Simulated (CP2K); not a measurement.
# C3H9ClSn (SMILES [CH3][Sn]([CH3])([CH3])[Cl]): IPEA1-xTB

Aim: the energy difference between two shapes of C3H9ClSn at IPEA1-xTB, from 2 runs. 

The results are computed with CP2K 2026.2.

3 further runs of the same task are left out: 3 set aside as unsound or not needed.

## 1. The molecule

C3H9ClSn: 14 atoms, total charge 0, spin state singlet. As SMILES, `[CH3][Sn]([CH3])([CH3])[Cl]`. The shape comes from GFN2-xTB, which is rough for such elements, and wasn't checked as a minimum.

Bond lengths: C1–Sn2 2.205 Å, Sn2–C3 2.205 Å, Sn2–C4 2.204 Å, Sn2–Cl5 2.334 Å, C1–H6 1.084 Å, C1–H7 1.084 Å, C1–H8 1.084 Å, C3–H9 1.084 Å, C3–H10 1.084 Å, C3–H11 1.084 Å, C4–H12 1.083 Å, C4–H13 1.084 Å, C4–H14 1.084 Å. Some angles: C1–Sn2–C3 113.3°, C1–Sn2–C4 113.5°, C1–Sn2–Cl5 105.2°, C3–Sn2–C4 113.6°, C3–Sn2–Cl5 105.1°, C4–Sn2–Cl5 105.1°, Sn2–C1–H6 109.4°, Sn2–C1–H7 110.3°, Sn2–C1–H8 109.7°, Sn2–C3–H9 109.5°.

## 2. A single-point energy at IPEA1-xTB

File run.inp:

```
&GLOBAL
   PROJECT_NAME run
   RUN_TYPE ENERGY
   PRINT_LEVEL MEDIUM
&END GLOBAL

&FORCE_EVAL
   METHOD QUICKSTEP
   &DFT
      # Quickstep
      &QS
         METHOD XTB
         EPS_DEFAULT 1.0E-10
         &XTB
            GFN_TYPE TBLITE
            &TBLITE
               METHOD IPEA1
            &END TBLITE
            CHECK_ATOMIC_CHARGES F
         &END XTB
      &END QS
      # no periodic images
      &POISSON
         PERIODIC NONE
         POISSON_SOLVER ANALYTIC
      &END POISSON
      &SCF
         SCF_GUESS ATOMIC
         EPS_SCF 1.0E-06
         MAX_SCF 150
         ADDED_MOS 4
         &DIAGONALIZATION
            ALGORITHM STANDARD
         &END DIAGONALIZATION
         &MIXING
            METHOD DIRECT_P_MIXING
            ALPHA 0.4
         &END MIXING
      &END SCF
      # extra output
      &PRINT
         &MOMENTS
            PERIODIC F
            REFERENCE COM
            MAX_MOMENT 1
         &END MOMENTS
         &MO ON
            ENERGIES T
            OCCUPATION_NUMBERS T
            NDIGITS 6
            &EACH
               QS_SCF 0
            &END EACH
            ADD_LAST NUMERIC
         &END MO
         &HIRSHFELD OFF
         &END HIRSHFELD
      &END PRINT
   &END DFT
   &SUBSYS
      &CELL
         ABC 17.1 16.6 16.5
         PERIODIC NONE
      &END CELL
      &COORD
         UNIT bohr
         C     -3.6971736     1.6063995    -0.1700754
         Sn     0.2140493     0.2521084    -0.6480816
         C      2.8771647     1.9056754     2.0982763
         C      0.5065600    -3.8905304    -0.9688437
         Cl     1.5002536     1.8049719    -4.5703215
         H     -4.8673676     0.8548932    -1.6746564
         H     -4.4437288     0.9961691     1.6365217
         H     -3.7340043     3.6527839    -0.2592326
         H      4.7857881     1.3210697     1.6368430
         H      2.4203045     1.2821036     3.9945976
         H      2.7689968     3.9495843     2.0141079
         H     -0.0188217    -4.7752245     0.8011305
         H      2.4316429    -4.4082775    -1.4397823
         H     -0.7436639    -4.5517266    -2.4505024
      &END COORD
      &TOPOLOGY
         &CENTER_COORDINATES
         &END CENTER_COORDINATES
      &END TOPOLOGY
   &END SUBSYS
&END FORCE_EVAL
```

The run is started by

```console
$ OMP_NUM_THREADS=1 cp2k.psmp -i run.inp > run.out 2>&1
```

What it wrote:

```text
CP2K| version string:                                       CP2K version 2026.2
[...]
 GLOBAL| Method name                                                        CP2K
[...]
 GLOBAL| Run type                                                         ENERGY
[...]
                             - Atoms:                                         14
[...]
                             - Spherical basis functions:                     51
[...]
 Number of electrons:                                                         32
[...]
  *** SCF run converged in    14 steps ***
[...]
  Fermi energy:                                                -0.25896763631158
[...]
 TB_DIPOLE| Moment [Debye]         -0.73372349      -0.89494193       2.23652377
 TB_DIPOLE| Derivative [a.u.]       0.00000000       0.00000000       0.00000000
[...]
 ENERGY| Total FORCE_EVAL ( QS ) energy [hartree]            -19.133362705047450
[...]
```

Wall time 1.1 s (1 thread of Intel Xeon 6975P-C (Granite Rapids), shared host); peak memory 0.19 GiB.

## 3. The distorted shape at the same level

File job.inp:

```
&GLOBAL
  PROJECT job
  RUN_TYPE ENERGY
  PRINT_LEVEL MEDIUM
&END GLOBAL

&FORCE_EVAL
  METHOD QUICKSTEP
  &DFT
    CHARGE 0
    MULTIPLICITY 1
    # Quickstep
    &QS
      METHOD XTB
      EPS_DEFAULT 1.0E-10
      &XTB
        GFN_TYPE TBLITE
        &TBLITE
          METHOD IPEA1
        &END TBLITE
        CHECK_ATOMIC_CHARGES F
      &END XTB
    &END QS
    # no periodic images
    &POISSON
      PERIODIC NONE
      POISSON_SOLVER ANALYTIC
    &END POISSON
    # self-consistent field
    &SCF
      SCF_GUESS ATOMIC
      EPS_SCF 1.0E-06
      MAX_SCF 150
      ADDED_MOS 4
      &DIAGONALIZATION
        ALGORITHM STANDARD
      &END DIAGONALIZATION
      &MIXING
        METHOD DIRECT_P_MIXING
        ALPHA 0.4
      &END MIXING
    &END SCF
    &PRINT
      &MOMENTS
        PERIODIC F
        REFERENCE COM
        MAX_MOMENT 1
      &END MOMENTS
      &MO ON
        ENERGIES T
        OCCUPATION_NUMBERS T
        NDIGITS 6
        &EACH
          QS_SCF 0
        &END EACH
        ADD_LAST NUMERIC
      &END MO
      &HIRSHFELD OFF
      &END HIRSHFELD
    &END PRINT
  &END DFT
  # atoms, cell and kinds
  &SUBSYS
    # vacuum box
    &CELL
      ABC [angstrom] 17.2 16.7 16.7
      PERIODIC NONE
    &END CELL
    &COORD
      UNIT bohr
      C     -3.7390442     1.6427030    -0.1737943
      Sn     0.1624598     0.1928277    -0.7163404
      C      2.9572740     1.8427910     2.0640666
      C      0.4396070    -3.8082120    -1.0469555
      Cl     1.4438282     1.7957538    -4.6381344
      H     -4.9140533     0.8834810    -1.6900633
      H     -4.4907300     0.9858852     1.5617358
      H     -3.6095961     3.7352629    -0.3967612
      H      4.8536765     1.2002803     1.4766169
      H      2.6694007     1.3268599     4.1746904
      H      2.4114908     4.0490954     2.1168334
      H     -0.1051387    -4.7800774     0.8948515
      H      2.6123404    -4.2608392    -1.3747795
      H     -0.7934790    -4.5353540    -2.5766926
    &END COORD
    &TOPOLOGY
      &CENTER_COORDINATES
      &END CENTER_COORDINATES
    &END TOPOLOGY
  &END SUBSYS
&END FORCE_EVAL
```

The run is started by

```console
$ OMP_NUM_THREADS=1 cp2k.psmp -i job.inp > job.out 2>&1
```

What it wrote:

```text
CP2K| version string:                                       CP2K version 2026.2
[...]
 GLOBAL| Method name                                                        CP2K
[...]
 GLOBAL| Run type                                                         ENERGY
[...]
                             - Atoms:                                         14
[...]
                             - Spherical basis functions:                     51
[...]
 Number of electrons:                                                         32
[...]
  *** SCF run converged in    14 steps ***
[...]
  Fermi energy:                                                -0.26038855360390
[...]
 TB_DIPOLE| Moment [Debye]         -0.75150979      -1.09948475       2.19081163
 TB_DIPOLE| Derivative [a.u.]       0.00000000       0.00000000       0.00000000
[...]
 ENERGY| Total FORCE_EVAL ( QS ) energy [hartree]            -19.095896842828715
[...]
```

It took 0.97 s on 1 thread of Intel Xeon 6975P-C (Granite Rapids), shared host; peak memory 0.19 GiB.

## 4. Summary of results

At IPEA1-xTB:

| quantity | value |
| --- | --- |
| first shape: total energy | -19.13336 Eh |
| first shape: dipole moment (from atomic charges alone) | 2.52 D |
| first shape: HOMO energy | -11.74 eV |
| first shape: LUMO energy | -6.17 eV |
| first shape: HOMO–LUMO gap | 5.57 eV |
| distorted shape: total energy | -19.09590 Eh |
| distorted shape: dipole moment (from atomic charges alone) | 2.56 D |
| distorted shape: HOMO energy | -11.62 eV |
| distorted shape: LUMO energy | -6.21 eV |
| distorted shape: HOMO–LUMO gap | 5.41 eV |
| energy change with the atoms displaced | 1.019 eV |

**Reading.** With the atoms displaced the energy rises by 1.02 eV (24 kcal/mol). The first shape isn't relaxed at this level, so the change isn't measured from a minimum. The dipole (first shape) comes from point charges on the atoms alone, without atomic dipoles, so it is partial. The dipole (distorted shape) comes from point charges on the atoms alone, without atomic dipoles, so it is partial.
